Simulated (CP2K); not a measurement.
# InPH4O (SMILES O[PH][InH2]) at PM3

What is the vertical ionisation energy of InPH4O at PM3? 

Program for the calculation: CP2K 2026.2.

2 further runs of the same task are left out: 2 set aside as unsound or not needed. Runs told in other sessions of the task aren't counted.

## Step 1: The system as given

InPH4O: 7 atoms, total charge 0, spin state singlet. As SMILES, `O[PH][InH2]`. Geometry: relaxed at PBE0-D4/def2-TZVP. This is one conformer, not always the lowest.

Bond lengths: O1–P2 1.670 Å, P2–In3 2.503 Å, O1–H4 0.960 Å, P2–H5 1.430 Å, In3–H6 1.723 Å, In3–H7 1.728 Å. Angles: O1–P2–In3 100.9°, O1–P2–H5 100.1°, In3–P2–H5 92.3°, P2–O1–H4 109.0°, P2–In3–H6 120.5°, P2–In3–H7 117.4°, H6–In3–H7 122.0°.

## Step 2: A single-point energy at PM3

molecule.inp reads:

```
&GLOBAL
  PROJECT_NAME molecule
  RUN_TYPE ENERGY
  PRINT_LEVEL MEDIUM
&END GLOBAL

&FORCE_EVAL
  METHOD Quickstep
  &DFT
    &QS
      METHOD PM3
      EPS_DEFAULT 1.0E-10
      &SE
        &COULOMB
          CUTOFF [angstrom] 50
          RC_RANGE [angstrom] 0
        &END COULOMB
        &EXCHANGE
          CUTOFF [angstrom] 50
          RC_RANGE [angstrom] 0
        &END EXCHANGE
      &END SE
    &END QS
    &POISSON
      PERIODIC NONE
      POISSON_SOLVER ANALYTIC
    &END POISSON
    &SCF
      SCF_GUESS ATOMIC
      EPS_SCF 1.0E-06
      MAX_SCF 100
      ADDED_MOS 4
      &DIAGONALIZATION
        ALGORITHM STANDARD
      &END DIAGONALIZATION
      &MIXING
        METHOD DIRECT_P_MIXING
        ALPHA 0.4
      &END MIXING
    &END SCF
    &PRINT
      &MOMENTS
        PERIODIC F
        REFERENCE COM
        MAX_MOMENT 1
      &END MOMENTS
      &MO ON
        ENERGIES T
        OCCUPATION_NUMBERS T
        NDIGITS 6
        &EACH
          QS_SCF 0
        &END EACH
        ADD_LAST NUMERIC
      &END MO
      &HIRSHFELD OFF
      &END HIRSHFELD
    &END PRINT
  &END DFT
  &SUBSYS
    &CELL
      ABC 21.5 19.3 18.5
      PERIODIC NONE
    &END CELL
    &COORD
      O     -1.844500     0.146900     0.079200
      P     -0.622800    -0.370000    -0.935500
      In     1.396900     0.365900     0.345900
      H     -2.634300     0.311800    -0.441900
      H     -0.483700    -1.722100    -0.492200
      H      1.278200     1.623200     1.518000
      H      2.910100    -0.355700    -0.073500
    &END COORD
    &TOPOLOGY
      &CENTER_COORDINATES
      &END CENTER_COORDINATES
    &END TOPOLOGY
  &END SUBSYS
&END FORCE_EVAL
```

The run is started by

```
$ OMP_NUM_THREADS=1 cp2k.psmp -i molecule.inp > molecule.out 2>&1
```

Log:

```text
CP2K| version string:                                       CP2K version 2026.2
 CP2K| Input file name                                              molecule.inp

 GLOBAL| Basis set file name                                           BASIS_SET
 GLOBAL| Potential file name                                           POTENTIAL
 GLOBAL| Coordinate file name                                      __STD_INPUT__
 GLOBAL| Method name                                                        CP2K
 GLOBAL| Project name                                                   molecule
 GLOBAL| Run type                                                         ENERGY
 GLOBAL| FFT library                                                       FFTW3
 GLOBAL| Diagonalization library                                       ScaLAPACK
 GLOBAL| Global print level                                               MEDIUM
 GLOBAL| Total number of message passing processes                             1
 GLOBAL| Number of threads for this process                                    1
 GLOBAL| CPU model name                                                  UNKNOWN

 CELL| Volume [angstrom^3]:                                          7676.575000
 CELL| Vector a [angstrom]:      21.500     0.000     0.000   |a| =    21.500000
 CELL| Vector b [angstrom]:       0.000    19.300     0.000   |b| =    19.300000
 CELL| Vector c [angstrom]:       0.000     0.000    18.500   |c| =    18.500000
 CELL| Angle (b,c), alpha [degree]:                                    90.000000
 CELL| Angle (a,c), beta  [degree]:                                    90.000000
 CELL| Angle (a,b), gamma [degree]:                                    90.000000
 CELL| Numerically orthorhombic:                                             YES
 CELL| Periodicity                                                          NONE

 GENERATE|  Preliminary Number of Bonds generated:                             0
 GENERATE|  Achieved consistency in connectivity generation.

                                   2008 - 2015

 SEMIEMPIRICAL|                             Coulomb Integral cutoff/taper values
 SEMIEMPIRICAL| Cutoff [a.u.]                                             94.486
 SEMIEMPIRICAL| Taper  [a.u.]                                             94.486
 SEMIEMPIRICAL| Range  [a.u.]                                              0.000

 SEMIEMPIRICAL|                            Exchange Integral cutoff/taper values
 SEMIEMPIRICAL| Cutoff [a.u.]                                             94.486
 SEMIEMPIRICAL| Taper  [a.u.]                                             94.486
 SEMIEMPIRICAL| Range  [a.u.]                                              0.000

 ATOMIC KIND INFORMATION

  1. Atomic kind: O                                     Number of atoms:       1

     Orbital Basis Set                                             Oxygen_STO-6G

       Number of orbital shell sets:                                           2
       Number of orbital shells:                                               2
       Number of primitive Cartesian functions:                               12
       Number of Cartesian basis functions:                                    4
       Number of spherical basis functions:                                    4
       Norm type:                                                              2

     AE Potential information for                                         Oxygen
       Gaussian exponent of the core charge distribution:               3.753049
       Electronic configuration (s p d ...):                       2   4   0   0

  2. Atomic kind: P                                     Number of atoms:       1

     Orbital Basis Set                                         Phosphorus_STO-6G

       Number of orbital shell sets:                                           2
       Number of orbital shells:                                               2
       Number of primitive Cartesian functions:                               12
       Number of Cartesian basis functions:                                    4
       Number of spherical basis functions:                                    4
       Norm type:                                                              2

     AE Potential information for                                     Phosphorus
       Gaussian exponent of the core charge distribution:               1.779993
       Electronic configuration (s p d ...):                       2   3   0   0

  3. Atomic kind: In                                    Number of atoms:       1

     Orbital Basis Set                                             Indium_STO-6G

       Number of orbital shell sets:                                           2
       Number of orbital shells:                                               2
       Number of primitive Cartesian functions:                               12
       Number of Cartesian basis functions:                                    4
       Number of spherical basis functions:                                    4
       Norm type:                                                              2

     AE Potential information for                                         Indium
       Gaussian exponent of the core charge distribution:               0.964506
       Electronic configuration (s p d ...):                       2   1   0   0

  4. Atomic kind: H                                     Number of atoms:       4

     Orbital Basis Set                                           Hydrogen_STO-6G

       Number of orbital shell sets:                                           1
       Number of orbital shells:                                               1
       Number of primitive Cartesian functions:                                6
       Number of Cartesian basis functions:                                    1
       Number of spherical basis functions:                                    1
       Norm type:                                                              2

     AE Potential information for                                       Hydrogen
       Gaussian exponent of the core charge distribution:              12.500000
       Electronic configuration (s p d ...):                       1   0   0   0

 MOLECULE KIND INFORMATION

 All atoms are their own molecule, skipping detailed information

 TOTAL NUMBERS AND MAXIMUM NUMBERS

  Total number of            - Atomic kinds:                                   4
                             - Atoms:                                          7
                             - Shell sets:                                    10
                             - Shells:                                        10
                             - Primitive Cartesian functions:                 60
                             - Cartesian basis functions:                     16
                             - Spherical basis functions:                     16

  Maximum angular momentum of the orbital basis functions:                     1

 MODULE QUICKSTEP: ATOMIC COORDINATES IN ANGSTROM

   Atom Kind Element         X             Y             Z       Z(eff)     Mass
      1    1 O     8      8.767600      9.846350      9.037950   6.0000  15.9994
      2    2 P    15      9.989300      9.329450      8.023250   5.0000  30.9738
      3    3 In   49     12.009000     10.065350      9.304650   3.0000 114.8180
      4    4 H     1      7.977800     10.011250      8.516850   1.0000   1.0079
      5    4 H     1     10.128400      7.977350      8.466550   1.0000   1.0079
      6    4 H     1     11.890300     11.322650     10.476750   1.0000   1.0079
      7    4 H     1     13.522200      9.343750      8.885250   1.0000   1.0079

 SCF PARAMETERS         Density guess:                                    ATOMIC
                        --------------------------------------------------------
                        max_scf:                                             100
                        max_scf_history:                                       0
                        max_diis:                                              4
                        --------------------------------------------------------
                        eps_scf:                                        1.00E-06
                        eps_scf_history:                                0.00E+00
                        eps_diis:                                       1.00E-01
                        eps_eigval:                                     1.00E-05
                        --------------------------------------------------------
                        level_shift [a.u.]:                             0.000000
                        added MOs                                         4    0
                        --------------------------------------------------------
                        Mixing method:                           DIRECT_P_MIXING
                        --------------------------------------------------------
                        No outer SCF

 PW_GRID| Information for grid number                                          1
 PW_GRID| Cutoff [a.u.]                                                      1.0
 PW_GRID| spherical cutoff:                                                   NO
 PW_GRID|   Bounds   1            -10       9                Points:          20
 PW_GRID|   Bounds   2             -9       8                Points:          18
 PW_GRID|   Bounds   3             -7       7                Points:          15
 PW_GRID| Volume element (a.u.^3)   9.593         Volume (a.u.^3)     51804.0966
 PW_GRID| Grid span                                                    FULLSPACE

 POISSON| Solver                                                        ANALYTIC
 POISSON| Periodicity                                                       NONE

 Extrapolation method: initial_guess

 Number of electrons:                                                         18
 Number of occupied orbitals:                                                  9
 Number of molecular orbitals:                                                13

 Number of orbital functions:                                                 16
 Number of independent orbital functions:                                     16

 SCF WAVEFUNCTION OPTIMIZATION

  Step     Update method      Time    Convergence         Total energy    Change
  ------------------------------------------------------------------------------
     1 P_Mix/Diag. 0.40E+00    0.0     0.80309372       -16.0207087322 -1.60E+01
     2 P_Mix/Diag. 0.40E+00    0.0     0.49935179       -17.1544520555 -1.13E+00
     3 P_Mix/Diag. 0.40E+00    0.0     0.30275282       -17.9868606890 -8.32E-01
     4 P_Mix/Diag. 0.40E+00    0.0     0.18298452       -18.5457067501 -5.59E-01
     5 P_Mix/Diag. 0.40E+00    0.0     0.11055927       -18.9042193785 -3.59E-01
     6 P_Mix/Diag. 0.40E+00    0.0     0.06684776       -19.1285598987 -2.24E-01
     7 DIIS/Diag.  0.63E-02    0.0     0.14289518       -19.2669640569 -1.38E-01
     8 P_Mix/Diag. 0.40E+00    0.0     0.00345564       -19.4829476728 -2.16E-01
     9 DIIS/Diag.  0.19E-03    0.0     0.00478797       -19.4829535655 -5.89E-06
    10 DIIS/Diag.  0.28E-03    0.0     0.00152405       -19.4829727829 -1.92E-05
    11 DIIS/Diag.  0.37E-03    0.0     0.00237142       -19.4829706937  2.09E-06
    12 DIIS/Diag.  0.55E-03    0.0     0.00131860       -19.4829619203  8.77E-06
    13 DIIS/Diag.  0.45E-03    0.0     0.00546900       -19.4829672448 -5.32E-06
    14 DIIS/Diag.  0.85E-05    0.0     0.00004490       -19.4829771009 -9.86E-06
    15 DIIS/Diag.  0.33E-05    0.0     0.00001183       -19.4829771032 -2.30E-09
    16 DIIS/Diag.  0.15E-05    0.0     0.00000768       -19.4829771034 -2.39E-10
    17 DIIS/Diag.  0.36E-06    0.0     0.00000087       -19.4829771035 -4.73E-11

  *** SCF run converged in    17 steps ***

  Core-core repulsion energy [eV]:                            675.25496399567214
  Core Hamiltonian energy [eV]:                              -814.88414963437708
  Two-electron integral energy [eV]:                         -781.05916598525857
  Electronic energy [eV]:                                   -1205.41373262700654

  Total energy [eV]:                                         -530.15876863133428

  Atomic reference energy [eV]:                               528.98200244440079
  Heat of formation [kcal/mol]:                               -27.13687509078981

 MO| EIGENVALUES AND OCCUPATION NUMBERS
 MO|
 MO|  Index      Eigenvalue [a.u.]        Eigenvalue [eV]             Occupation
 MO|      1              -1.349461             -36.720694               2.000000
 MO|      2              -0.868385             -23.629951               2.000000
 MO|      3              -0.618272             -16.824042               2.000000
 MO|      4              -0.564477             -15.360193               2.000000
 MO|      5              -0.530908             -14.446746               2.000000
 MO|      6              -0.489384             -13.316828               2.000000
 MO|      7              -0.435289             -11.844810               2.000000
 MO|      8              -0.383188             -10.427071               2.000000
 MO|      9              -0.317503              -8.639698               2.000000
 MO|     10              -0.108927              -2.964050               0.000000
 MO|     11              -0.047698              -1.297918               0.000000
 MO|     12               0.035049               0.953741               0.000000
 MO|     13               0.041536               1.130253               0.000000
 MO| Sum:                                                              18.000000
 MO| E(Fermi):           -0.317503 a.u.         -8.639698 eV
 MO| Band gap:            0.208576 a.u.          5.675648 eV

 POPULATION ANALYSIS

  # Atom   Element   Kind        Atomic population                    Net charge
       1      O         1                 6.489135                     -0.489135
       2      P         2                 4.294608                      0.705392
       3      In        3                 3.323633                     -0.323633
       4      H         4                 0.794019                      0.205981
       5      H         4                 1.102233                     -0.102233
       6      H         4                 0.994149                      0.005851
       7      H         4                 1.002222                     -0.002222
 # Total charge                          18.000000                     -0.000000

 SE_DIPOLE| Dipole type                                             non-periodic
 SE_DIPOLE| Moment [a.u.]           0.72134372       0.46249829       0.85083246
 SE_DIPOLE| Moment [Debye]          1.83347267       1.17555329       2.16260021
 SE_DIPOLE| Derivative [a.u.]       0.00000000       0.00000000       0.00000000

 ENERGY| Total FORCE_EVAL ( QS ) energy [hartree]            -19.482977103481566

 MEMORY| Estimated peak process memory [MiB]                                 138

 -------------------------------------------------------------------------------
 ----                             MULTIGRID INFO                            ----
 -------------------------------------------------------------------------------
 total grid count     :          1806              cutoff [a.u.]            1.00

 -------------------------------------------------------------------------------
 -                                                                             -
 -                                T I M I N G                                  -
 -                                                                             -
 -------------------------------------------------------------------------------
 SUBROUTINE                       CALLS  ASD         SELF TIME        TOTAL TIME
                                MAXIMUM       AVERAGE  MAXIMUM  AVERAGE  MAXIMUM
 CP2K                                 1  1.0    0.002    0.002    0.025    0.025
 qs_energies                          1  2.0    0.000    0.000    0.018    0.018
 scf_env_do_scf                       1  3.0    0.000    0.000    0.016    0.016
 scf_env_do_scf_inner_loop           17  4.0    0.000    0.000    0.016    0.016
 qs_scf_new_mos                      17  5.0    0.000    0.000    0.012    0.012
 calculate_dm_sparse                 17  6.0    0.000    0.000    0.008    0.008
 cp_dbcsr_plus_fm_fm_t               17  7.0    0.000    0.000    0.008    0.008
 dbcsr_multiply_generic              17  8.0    0.000    0.000    0.006    0.006
 qs_ks_update_qs_env                 17  5.0    0.000    0.000    0.003    0.003
 qs_init_subsys                       1  2.0    0.000    0.000    0.003    0.003
 rebuild_ks_matrix                   17  6.0    0.000    0.000    0.003    0.003
 build_se_fock_matrix                17  7.0    0.000    0.000    0.003    0.003
 make_m2s                            34  9.0    0.000    0.000    0.003    0.003
 build_fock_matrix_coulomb           17  8.0    0.000    0.000    0.002    0.002
 dbcsr_finalize                     302 10.2    0.001    0.001    0.002    0.002
 -------------------------------------------------------------------------------

 -------------------------------------------------------------------------------
```

It took 0.24 s on 1 thread of Arm Neoverse V2, shared host.

(Continued in part 2 of 2.)
